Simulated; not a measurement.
# In3GaN2: what a guessed cell relaxes into

The task: take a trial cell of In3GaN2 to zero force and stress.

Program: an electronic-structure code. Level of theory: DFT PBE, scalar-relativistic, plane waves, PAW. These are calculated values, not measurements.

## 1. The system as given

Symmetry: I4/mmm, No. 139, tetragonal system. Conventional cell: a = 6.039 Å, b = 6.039 Å, c = 6.677 Å, α = 90.00°, β = 90.00°, γ = 90.00°. Around In (site symmetry 4/mmm) lie 4 In at 3.02 Å and 2 Ga at 3.34 Å and 8 N at 3.45 Å. Around In (site symmetry mmm) lie 2 N at 1.67 Å. Ga (site symmetry 4/mmm) has 6 In at 3.02 to 3.34 Å and 8 N at 3.45 Å as nearest neighbours. N (site symmetry -4m2) has 2 In at 1.67 Å as nearest neighbours.

As a file:

```cif
data_structure
_symmetry_space_group_name_H-M 'I4/mmm'
_symmetry_Int_Tables_number 139
_cell_length_a 6.0388
_cell_length_b 6.0388
_cell_length_c 6.6765
_cell_angle_alpha 90.000
_cell_angle_beta 90.000
_cell_angle_gamma 90.000
_cell_volume 243.47
loop_
_atom_site_label
_atom_site_type_symbol
_atom_site_symmetry_multiplicity
_atom_site_Wyckoff_symbol
_atom_site_fract_x
_atom_site_fract_y
_atom_site_fract_z
_atom_site_occupancy
In1 In 2 a 0.00000 0.00000 0.00000 1
In2 In 4 c 0.00000 0.50000 0.00000 1
Ga1 Ga 2 b 0.00000 0.00000 0.50000 1
N1 N 4 d 0.00000 0.50000 0.25000 1
```

Recipe of the guess: random cell by space group and Wyckoff sites (I4/mmm, No. 139). The dimensions are guesses.

## 2. Probe: one point on a coarse mesh

Contents of input.yaml:

```yaml
crystal:
  lattice:
    - [-3.01939735, 3.01939735, 3.33825374]
    - [3.01939735, -3.01939735, 3.33825374]
    - [3.01939735, 3.01939735, -3.33825374]
  atoms:
    - { symbol: In, position: [0.0, 0.0, 0.0] }
    - { symbol: In, position: [0.5, 0.0, 0.5] }
    - { symbol: In, position: [0.0, 0.5, 0.5] }
    - { symbol: Ga, position: [0.5, 0.5, 0.0] }
    - { symbol: "N", position: [0.75, 0.25, 0.5] }
    - { symbol: "N", position: [0.25, 0.75, 0.5] }
basis:
  ecutwfc: 420
kpoints:
  mp_grid: { grid: [4, 4, 4] }
hamiltonian:
  xc: pbe
scf:
  occupations: { method: gaussian, width: 0.1 }
  lower_state_search: "off"
output:
  forces: true
  stress: true
  eigenvalues: true
```

Started as:

```console
$ dft run input.yaml --threads 1 --pin off --max-ram 2560MiB --backend cpu --events-out ev --progress --plain --runs-dir out
```

Log (excerpt; [...] marks lines left out):

```text
[...]
SCF converged after 8 iterations
Free energy (F): -21331.641737 eV
[...]
E sigma→0 (E₀):  -21331.635506 eV
Entropy (-TS):   -0.012463 eV (-2.077 meV/atom)
Fermi energy:    8.861145 eV
[...]
--- Forces (eV/Å), atoms counted from 1 ---
  atom   1  In    -0.00000000     0.00000000     0.00000000
  atom   2  In     0.00000000     0.00000000    -0.00000000
  atom   3  In     0.00000000    -0.00000000    -0.00000000
  atom   4  Ga     0.00000000    -0.00000000     0.00000000
  atom   5  N     -0.00000000     0.00000000    -0.00000000
  atom   6  N      0.00000000     0.00000000     0.00000000
[...]
--- Stress (GPa, compression-positive) ---
        6.963375       0.000000       0.000000
        0.000000       6.963375       0.000000
        0.000000       0.000000     111.341618
  P = ⅓ Tr σ = 41.7561 GPa (417.561 kbar)
--- Band table (eV; the first three rows and the last of 13) ---
[...]
```

Run time: 4.5 s. Hardware: 1 thread of Arm Neoverse V1, shared host; peak memory 0.4 GiB.

Read-out: pressure 41.8 GPa, largest force 0.00 eV/Å, gap on this mesh none (metal). A cheap, loose relaxation comes first.

## 3. Spin check on a coarse mesh

input.yaml, as its differences from that of step 2:

```diff
@@ -10,4 +10,4 @@
     - { symbol: Ga, position: [0.5, 0.5, 0.0] }
-    - { symbol: "N", position: [0.75, 0.25, 0.5] }
-    - { symbol: "N", position: [0.25, 0.75, 0.5] }
+    - { symbol: "N", position: [0.75, 0.25, 0.5], spin: 1.0 }
+    - { symbol: "N", position: [0.25, 0.75, 0.5], spin: 1.0 }
 basis:
@@ -25 +25,4 @@
   eigenvalues: true
+  populations: true
+magnetization:
+  spin_polarized: true
```

Started as:

```console
$ dft run input.yaml --threads 1 --pin off --max-ram 2560MiB --backend cpu --events-out ev --progress --plain --runs-dir out
```

Log (excerpt; [...] marks lines left out):

```text
[...]
SCF converged after 16 iterations
Magnetization: 0.0000 μB (31.0000 up, 31.0000 down)
Absolute magnetization: 0.0000 μB (∫|ρ↑−ρ↓|, with the PAW one-centre terms)
Spin contamination: 0.0000 ħ² per cell (⟨S²⟩ above its minimum at these occupations)
[...]
        0.000000       0.000000     111.341422
  P = ⅓ Tr σ = 41.7560 GPa (417.560 kbar)
--- Band table (eV; the first three rows and the last of 26) ---
[...]
--- Löwdin populations: 6 sites ---
  site symbol       q [e]    m [muB]
     0     In     12.7309     0.0000
     1     In     12.2335     0.0000
     2     In     12.2335     0.0000
     3     Ga     12.9507     0.0000
     4      N      5.8266    -0.0000
     5      N      5.8266    -0.0000
  spilling = 0.003196 (of n_electrons = 62.000000)
```

It took 17 s on 1 thread of Arm Neoverse V1, shared host; peak memory 0.44 GiB.

Site by site:

```
atom  Löwdin electrons
 In1             12.73
 In2             12.23
 In3             12.23
 Ga4             12.95
  N5              5.83
  N6              5.83
```

The Löwdin counts miss 0.20 of the 62 electrons, which the atomic orbitals do not span, so they are no charges.

The same cell is solved with trial moments on N. The largest site moment that stays is 0.00 μB and the cell's total 0.00 μB. The workflow keeps spin only above 0.25 μB on a site, so the next run goes without spin.

(Part 1 of 3 ends here.)
